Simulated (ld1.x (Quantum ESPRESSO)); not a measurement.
# Copper: generating and testing an RRKJ potential

Aim: build the potential from the settings below, then test how well it stands in for the atom: other configurations, scattering, ghost states and the plane-wave cutoff that it needs.

Program: ld1.x (Quantum ESPRESSO) 7.5. Reference atom: PBE, scalar-relativistic, spherical and spin-unpolarised. All values are calculated.

## (1) The design

The settings as typed:

```
element                 : copper (Cu, Z = 29)
type                    : norm-conserving RRKJ (Kleinman–Bylander form)
frozen core             : [Ar]
valence charge          : 11
reference configuration : 3d10 4s1 4p0
partial waves           : 4s (bound): rc 1.85 bohr; 4p (bound, empty): rc 4.00 bohr; 3d (bound): rc 0.85 bohr
local potential         : all-electron potential smoothed inside 3.10 bohr (lloc = -1)
core correction         : not asked for
```

The outer shells as boxes (Hund's rule for the drawing; the calculation is spin-unpolarised):

```
[Ar] core
3d [↑↓][↑↓][↑↓][↑↓][↑↓]
4s [↑ ]
4p [  ][  ][  ]
```

An earlier all-electron run gives the scale for the radii.

All-electron outer shells of the reference configuration (PBE, scalar-relativistic, ld1.x):

| shell | level (eV) | outermost node (bohr) | outermost maximum (bohr) |
| --- | --- | --- | --- |
| 3s | -114.70 | 0.29 | 0.61 |
| 3p | -72.14 | 0.26 | 0.62 |
| 3d | -5.04 | – | 0.60 |
| 4s | -4.61 | 0.89 | 2.27 |
| 4p | -0.70 | 0.97 | 3.65 |

## (2) The generation run

Cu.in reads:

```
 &input
   title='Cu', zed=29., rel=1, dft='PBE', iswitch=3,
   config='[Ar] 3d10 4s1 4p0',
   nld=3, rlderiv=4.35, eminld=-2.0, emaxld=5.0, deld=0.02
 /
 &inputp
   pseudotype=2, tm=.false., rho0=0.005, lloc=-1, rcloc=3.10,
   nlcc=.false.,
   file_pseudopw='Cu.UPF', file_wfcaegen='ae.wfc', file_wfcncgen='nc.wfc', file_beta='beta', file_chi='chi'
 /
3
4S  1  0   1.00   0.00  1.85  1.85  0.0
4P  2  1   0.00   0.00  4.00  4.00  0.0
3D  3  2  10.00   0.00  0.85  0.85  0.0
 &test
   configts(1)='3d10 4s1 4p0'
 /
```

Started as:

```
$ ld1.x < Cu.in > Cu.out
```

What the program wrote to Cu.out (without the banner and most projector matrices):

```text
     Program LD1 v.7.5
     --------------------------- All-electron run ----------------------------

     Cu
     scalar relativistic calculation

     atomic number is 29.00
     dft =PBE   lsd =0 sic =0 latt =0  beta=0.20 tr2=1.0E-14
     Exchange-correlation= PBE
                           (   1   4   3   4   0   0   0)
     mesh =1199 r(mesh) = 100.25372 a.u. xmin = -7.00 dx = 0.01250
     1 Ry =  13.60569312 eV, c = 137.03599908

     n l     nl                  e(Ry)          e(Ha)          e(eV)
     1 0     1S 1( 2.00)      -650.5489      -325.2745     -8851.1694
     2 0     2S 1( 2.00)       -78.0904       -39.0452     -1062.4738
     2 1     2P 1( 6.00)       -67.3965       -33.6983      -916.9763
     3 0     3S 1( 2.00)        -8.4305        -4.2153      -114.7030
     3 1     3P 1( 6.00)        -5.3024        -2.6512       -72.1430
     3 2     3D 1(10.00)        -0.3703        -0.1851        -5.0378
     4 0     4S 1( 1.00)        -0.3388        -0.1694        -4.6093
     4 1     4P 1( 0.00)        -0.0512        -0.0256        -0.6967

     final scf error:  5.3E-15 reached in  32 iterations

     Etot =   -3309.701531 Ry,   -1654.850765 Ha,  -45030.783357 eV

     Ekin =    3358.932341 Ry,    1679.466170 Ha,   45700.602648 eV
     Encl =   -7969.314771 Ry,   -3984.657386 Ha, -108428.051175 eV
     Eh   =    1435.751702 Ry,     717.875851 Ha,   19534.397054 eV
     Exc  =    -135.070802 Ry,     -67.535401 Ha,   -1837.731883 eV

     normalization and overlap integrals

     s(1S/1S) =  1.000000  <r> =   0.0521  <r2> =    0.0037  r(max) =   0.0341
     s(2S/2S) =  1.000000  <r> =   0.2352  <r2> =    0.0653  r(max) =   0.1960
     s(2P/2P) =  1.000000  <r> =   0.2064  <r2> =    0.0523  r(max) =   0.1585
     s(3S/3S) =  1.000000  <r> =   0.7119  <r2> =    0.5863  r(max) =   0.6112
     s(3P/3P) =  1.000000  <r> =   0.7494  <r2> =    0.6650  r(max) =   0.6189
     s(3D/3D) =  1.000000  <r> =   1.0474  <r2> =    1.5756  r(max) =   0.6036
     s(4S/4S) =  1.000000  <r> =   2.9362  <r2> =   10.2155  r(max) =   2.2710
     s(4P/4P) =  1.000000  <r> =   5.1791  <r2> =   33.4210  r(max) =   3.6517

     ------------------------ End of All-electron run ------------------------

     --------------------- Generating NC pseudopotential ---------------------

      Generating local potential from pseudized AE potential:
      Matching radius rcloc =   3.1000

      Local pseudo, rcloc= 3.104 Estimated cut-off energy=     2.53 Ry

      Wfc   4S  rcut= 1.836  Estimated cut-off energy=       12.39 Ry
      Using 4 Bessel functions for this wfc, rho(0) = 0.005
      This function has    0 nodes for 0 < r <    1.836

      Wfc   4P  rcut= 3.986  Estimated cut-off energy=       10.96 Ry
      This function has    0 nodes for 0 < r <    3.986

      Wfc   3D  rcut= 0.846  Estimated cut-off energy=      323.82 Ry
      This function has    0 nodes for 0 < r <    0.846

     ------------------- End of pseudopotential generation -------------------

     [... the all-electron block is printed once more ...]


     Computing logarithmic derivative in   4.32310
     Computing logarithmic derivative in   4.32310
     Computing the partial wave expansion
     R is outside the sphere for l=    0 j= 0.00
     R is outside the sphere for l=    1 j= 0.00
     R is outside the sphere for l=    2 j= 0.00

     ---------------------- Testing the pseudopotential ----------------------

     Cu
     scalar relativistic calculation

     atomic number is 29.00   valence charge is 11.00
     dft =PBE   lsd =0 sic =0 latt =0  beta=0.20 tr2=1.0E-14
     mesh =1199 r(mesh) = 100.25372 xmin = -7.00 dx = 0.01250

     n l     nl             e AE (Ry)        e PS (Ry)    De AE-PS (Ry)
     3 2     3D   1(10.00)       -0.37027       -0.37027        0.00000
     1 0     4S   1( 1.00)       -0.33878       -0.33878        0.00000
     2 1     4P   1( 0.00)       -0.05121       -0.05121        0.00000

     eps = 4.0E-15  iter = 11

     Etot =   -3309.701531 Ry,   -1654.850765 Ha,  -45030.783357 eV
     Etotps =   -98.961837 Ry,     -49.480918 Ha,   -1346.444380 eV

     Ekin =     166.337554 Ry,      83.168777 Ha,    2263.137710 eV
     Encl =    -196.507367 Ry,     -98.253684 Ha,   -2673.618934 eV
     Ehrt =      99.636312 Ry,      49.818156 Ha,    1355.621087 eV
     Ecxc =     -15.872922 Ry,      -7.936461 Ha,    -215.962112 eV
     Epseu=    -152.555413 Ry,     -76.277706 Ha,   -2075.622132 eV

     ---------------------- End of pseudopotential test ----------------------
```

Run time: 1.5 s. Hardware: 1 thread of Neoverse-V1, shared host. (Generation and the later configuration tests together.)

Partial waves on a coarse radial grid (AE all-electron, PS pseudo):

```tsv
r (bohr)	4p AE	4p PS
0.200	0.0428	0.0046
0.400	-0.0985	0.0180
0.600	-0.1248	0.0398
0.800	-0.0696	0.0689
1.000	0.0104	0.1038
1.200	0.0899	0.1431
1.400	0.1606	0.1848
1.600	0.2208	0.2271
1.800	0.2710	0.2682
2.000	0.3122	0.3063
2.200	0.3456	0.3402
2.400	0.3722	0.3689
2.600	0.3930	0.3920
2.800	0.4088	0.4095
3.000	0.4202	0.4217
3.200	0.4280	0.4293
3.400	0.4325	0.4334
3.600	0.4344	0.4347
3.800	0.4339	0.4340
4.000	0.4316	0.4316
4.200	0.4277	0.4277
4.400	0.4224	0.4224
4.600	0.4160	0.4160
4.800	0.4086	0.4086
5.000	0.4004	0.4004
5.200	0.3915	0.3915
```

## (3) Transferability test

Cu.test.in reads:

```
 &input
   title='Cu', zed=29., rel=1, dft='PBE', iswitch=2,
   config='[Ar] 3d10 4s1 4p0'
 /
 &test
   file_pseudo='Cu.UPF', nconf=8,
   configts(1)='3d10 4s1 4p0',
   configts(2)='3d10 4s0 4p0',
   configts(3)='3d9 4s0 4p0',
   configts(4)='3d8 4s0 4p0',
   configts(5)='3d10 4s0 4p1',
   configts(6)='3d9 4s1 4p1',
   configts(7)='3d10 4s0.5 4p0',
   configts(8)='3d9 4s2 4p0'
 /
```

Started as:

```
$ ld1.x < Cu.test.in > Cu.test.out
```

Cu.test.out, the pseudopotential blocks, each with the warnings that came before it:

```text
     Warning: n=3, l=2 expected 0 nodes, found 1
     ---------------------- Testing the pseudopotential ----------------------

     Cu
     scalar relativistic calculation

     atomic number is 29.00   valence charge is 11.00
     dft =PBE   lsd =0 sic =0 latt =0  beta=0.20 tr2=1.0E-14
     mesh =1199 r(mesh) = 100.25372 xmin = -7.00 dx = 0.01250

     n l     nl             e AE (Ry)        e PS (Ry)    De AE-PS (Ry)
     3 2     3D   1(10.00)       -0.37027       -0.37027        0.00000
     1 0     4S   1( 1.00)       -0.33878       -0.33878        0.00000
     2 1     4P   1( 0.00)       -0.05121       -0.05121        0.00000

     eps = 3.1E-15  iter = 24

     Etot =   -3309.701531 Ry,   -1654.850765 Ha,  -45030.783357 eV
     Etotps =   -98.961837 Ry,     -49.480918 Ha,   -1346.444383 eV

     Ekin =     166.337554 Ry,      83.168777 Ha,    2263.137708 eV
     Encl =    -196.507367 Ry,     -98.253684 Ha,   -2673.618936 eV
     Ehrt =      99.636312 Ry,      49.818156 Ha,    1355.621089 eV
     Ecxc =     -15.872922 Ry,      -7.936461 Ha,    -215.962112 eV
     Epseu=    -152.555413 Ry,     -76.277706 Ha,   -2075.622132 eV

     ---------------------- End of pseudopotential test ----------------------

     ---------------------- Testing the pseudopotential ----------------------

     Cu
     [...]
     n l     nl             e AE (Ry)        e PS (Ry)    De AE-PS (Ry)
     3 2     3D   1(10.00)       -1.00387       -0.99721       -0.00667  !
     1 0     4S   1( 0.00)       -0.87409       -0.87376       -0.00033
     2 1     4P   1( 0.00)       -0.48142       -0.48178        0.00036

     eps = 3.8E-15  iter = 13

     Etot =   -3309.102669 Ry,   -1654.551334 Ha,  -45022.635421 eV
     Etotps =   -98.362778 Ry,     -49.181389 Ha,   -1338.293766 eV
     dEtot_ae =       0.598862 Ry
     dEtot_ps =       0.599059 Ry,   Delta E=      -0.000197 Ry

     [...]
     ---------------------- End of pseudopotential test ----------------------

     ---------------------- Testing the pseudopotential ----------------------

     Cu
     [...]
     n l     nl             e AE (Ry)        e PS (Ry)    De AE-PS (Ry)
     3 2     3D   1( 9.00)       -2.17762       -2.21486        0.03724  !
     1 0     4S   1( 0.00)       -1.64243       -1.63249       -0.00994  !
     2 1     4P   1( 0.00)       -1.12816       -1.12505       -0.00311

     eps = 3.7E-15  iter = 12

     Etot =   -3307.534761 Ry,   -1653.767381 Ha,  -45001.302955 eV
     Etotps =   -96.783323 Ry,     -48.391662 Ha,   -1316.804197 eV
     dEtot_ae =       2.166770 Ry
     dEtot_ps =       2.178514 Ry,   Delta E=      -0.011744 Ry

     [...]
     ---------------------- End of pseudopotential test ----------------------

     ---------------------- Testing the pseudopotential ----------------------

     Cu
     [...]
     n l     nl             e AE (Ry)        e PS (Ry)    De AE-PS (Ry)
     3 2     3D   1( 8.00)       -3.59499       -3.71587        0.12088  !
     1 0     4S   1( 0.00)       -2.53770       -2.51808       -0.01963  !
     2 1     4P   1( 0.00)       -1.91536       -1.92018        0.00482

     eps = 5.2E-17  iter = 12

     Etot =   -3304.666857 Ry,   -1652.333428 Ha,  -44962.283127 eV
     Etotps =   -93.838799 Ry,     -46.919400 Ha,   -1276.741904 eV
     dEtot_ae =       5.034674 Ry
     dEtot_ps =       5.123038 Ry,   Delta E=      -0.088364 Ry

     [...]
     ---------------------- End of pseudopotential test ----------------------

     ---------------------- Testing the pseudopotential ----------------------

     Cu
     [...]
     n l     nl             e AE (Ry)        e PS (Ry)    De AE-PS (Ry)
     3 2     3D   1(10.00)       -0.52571       -0.52219       -0.00352
     1 0     4S   1( 0.00)       -0.44612       -0.44587       -0.00025
     2 1     4P   1( 1.00)       -0.12603       -0.12612        0.00009

     eps = 5.2E-15  iter = 17

     Etot =   -3309.397502 Ry,   -1654.698751 Ha,  -45026.646835 eV
     Etotps =   -98.657846 Ry,     -49.328923 Ha,   -1342.308383 eV
     dEtot_ae =       0.304029 Ry
     dEtot_ps =       0.303990 Ry,   Delta E=       0.000038 Ry

     [...]
     ---------------------- End of pseudopotential test ----------------------

     ---------------------- Testing the pseudopotential ----------------------

     Cu
     [...]
     n l     nl             e AE (Ry)        e PS (Ry)    De AE-PS (Ry)
     3 2     3D   1( 9.00)       -0.85163       -0.89563        0.04400  !
     1 0     4S   1( 1.00)       -0.52491       -0.52199       -0.00292
     2 1     4P   1( 1.00)       -0.15499       -0.15425       -0.00073

     eps = 6.8E-15  iter = 20

     Etot =   -3309.200967 Ry,   -1654.600483 Ha,  -45023.972836 eV
     Etotps =   -98.442328 Ry,     -49.221164 Ha,   -1339.376100 eV
     dEtot_ae =       0.500564 Ry
     dEtot_ps =       0.519509 Ry,   Delta E=      -0.018945 Ry

     [...]
     ---------------------- End of pseudopotential test ----------------------

     ---------------------- Testing the pseudopotential ----------------------

     Cu
     [...]
     n l     nl             e AE (Ry)        e PS (Ry)    De AE-PS (Ry)
     3 2     3D   1(10.00)       -0.67108       -0.66838       -0.00270
     1 0     4S   1( 0.50)       -0.59517       -0.59544        0.00028
     2 1     4P   1( 0.00)       -0.25132       -0.25157        0.00025

     eps = 5.9E-15  iter = 23

     Etot =   -3309.469123 Ry,   -1654.734561 Ha,  -45027.621283 eV
     Etotps =   -98.729313 Ry,     -49.364656 Ha,   -1343.280728 eV
     dEtot_ae =       0.232408 Ry
     dEtot_ps =       0.232524 Ry,   Delta E=      -0.000116 Ry

     [...]
     ---------------------- End of pseudopotential test ----------------------

     ---------------------- Testing the pseudopotential ----------------------

     Cu
     [...]
     n l     nl             e AE (Ry)        e PS (Ry)    De AE-PS (Ry)
     3 2     3D   1( 9.00)       -0.69958       -0.74435        0.04477  !
     1 0     4S   1( 2.00)       -0.42717       -0.42458       -0.00259
     2 1     4P   1( 0.00)       -0.08609       -0.08501       -0.00108

     eps = 7.1E-15  iter = 24

     Etot =   -3309.556741 Ry,   -1654.778371 Ha,  -45028.813395 eV
     Etotps =   -98.796391 Ry,     -49.398196 Ha,   -1344.193384 eV
     dEtot_ae =       0.144790 Ry
     dEtot_ps =       0.165445 Ry,   Delta E=      -0.020656 Ry

     [...]
     ---------------------- End of pseudopotential test ----------------------
```

Excitation and ionisation energies from 3d10 4s1 4p0, with the error of the potential.

```tsv
valence configuration	charge	ΔE all-electron (eV)	error AE − PS (meV)
3d10 4s0 4p0	+1	8.148	-2.7
3d9 4s0 4p0	+2	29.480	-160
3d8 4s0 4p0	+3	68.500	-1202
3d10 4s0 4p1	0	4.137	+0.5
3d9 4s1 4p1	0	6.811	-258
3d10 4s0.5 4p0	+0.5	3.162	-1.6
3d9 4s2 4p0	0	1.970	-281
```

## (4) Does it scatter like the atom?

Taken from the files of the generation run. The phase is arctan(r·u′/u) with u = r·R, unwrapped, with energies in Ry. A pole is an energy at which the radial function vanishes at the test radius. The pseudo phase is shifted by a multiple of π to meet the all-electron one at the reference energy. Levels narrower than the energy grid can be missing from the poles. The last column is the largest difference on the grid between −1 and +1 Ry.

| channel | radius (bohr) | reference (Ry) | poles AE | poles PS | window around the reference with phases within 0.05 rad (Ry) | largest difference near zero (rad) |
| --- | --- | --- | --- | --- | --- | --- |
| s | 4.32 | -0.34 | -0.16, 2.10 | -0.16, 2.16 | below 0.7 | 0.066 |
| p | 4.32 | -0.05 | 0.38, 2.72 | 0.38, 2.62 | below 1.3 | 0.003 |
| d | 4.32 | -0.37 | -0.37, 1.31, 3.90 | -0.37, 1.41, 4.39 | below 0.3 | 0.106 |

Phases (rad) along the scan:

```tsv
E (Ry)	d AE	d PS	p AE	p PS
-2.00	1.413	1.413	1.402	1.402
-1.52	1.392	1.392	1.375	1.375
-1.04	1.359	1.359	1.327	1.327
-0.56	1.290	1.291	1.210	1.210
-0.08	-1.948	-1.945	0.014	0.014
0.40	-2.736	-2.655	-1.585	-1.585
0.88	-4.482	-4.436	-1.843	-1.845
1.36	-4.729	-4.697	-3.131	-3.216
1.84	-4.885	-4.824	-4.478	-4.495
2.32	-5.479	-5.038	-4.647	-4.659
2.80	-7.543	-6.843	-4.724	-4.741
3.28	-7.760	-7.653	-4.790	-4.828
3.76	-7.838	-7.779	-4.890	-5.077
4.24	-7.893	-7.839	-5.306	-7.395
4.72	-7.960	-7.884	-7.441	-7.736
```

## (5) Cutoff and ghost test in a Bessel basis

This step uses the generator's waves and projectors in a separate script. Basis: spherical Bessel functions vanishing at 20 bohr, q² up to the cutoff; potential fixed at the reference.

All-electron valence levels (Ry): 4s -0.3388, 4p -0.0512, 3d -0.3703. The lowest levels of each channel (Ry) by cutoff; the last column sums, over occupied levels, occupation times the distance from the level at 400 Ry. A positive value at high cutoff is not a bound level.

```tsv
cutoff (Ry)	s #1	p #1	d #1	f #1	Σ f·Δε (mRy)
8	-0.3236	-0.0511	0.0633	0.1122	4351.6
15	-0.3266	-0.0511	0.0633	0.1122	4348.5
25	-0.3330	-0.0511	0.0633	0.1122	4342.0
40	-0.3384	-0.0511	0.0632	0.1122	4336.3
55	-0.3388	-0.0511	0.0632	0.1122	4335.4
90	-0.3388	-0.0511	0.0627	0.1122	4330.6
120	-0.3388	-0.0511	0.0068	0.1122	3771.3
180	-0.3388	-0.0511	-0.3477	0.1122	226.7
230	-0.3388	-0.0511	-0.3698	0.1122	5.9
260	-0.3388	-0.0511	-0.3702	0.1122	1.6
300	-0.3388	-0.0511	-0.3703	0.1122	1.0
400	-0.3388	-0.0511	-0.3704	0.1122	0.0
```

The sum stays within 10 mRy from 230 Ry and within 1 mRy from 300 Ry. The sum leaves out empty levels, which can need more. Ghost test: no level below the all-electron spectrum of its channel (s, p, d, f tested).

## (6) What came out

| quantity | value |
| --- | --- |
| cutoffs for 10 and 1 mRy, occupied levels | 230 Ry and 300 Ry |
| bound ghosts | none found |
| largest test error (AE − PS) | -1202 meV, for 3d8 4s0 4p0 |
| largest phase difference near zero energy, channels read | 0.106 rad |

**Reading.** The worst unpolarised test, 3d8 4s0 4p0, is off by 1202 meV on 68.5 eV; by total energies transferability rates as poor. That test lies far up in energy; among those under 40 eV, nearer to bonding, the largest error is 281 meV. The potential is very hard: the looser tolerance needs 230 Ry. The slowest occupied level is 3d: taken alone it needs 230 Ry to come within 1 mRy, against 40 Ry for 4s. It is free of bound ghosts as far as tested. Near zero energy the largest phase difference among the channels read is 0.11 rad, in the d channel. These are tests on the free atom; a crystal test is still owed.
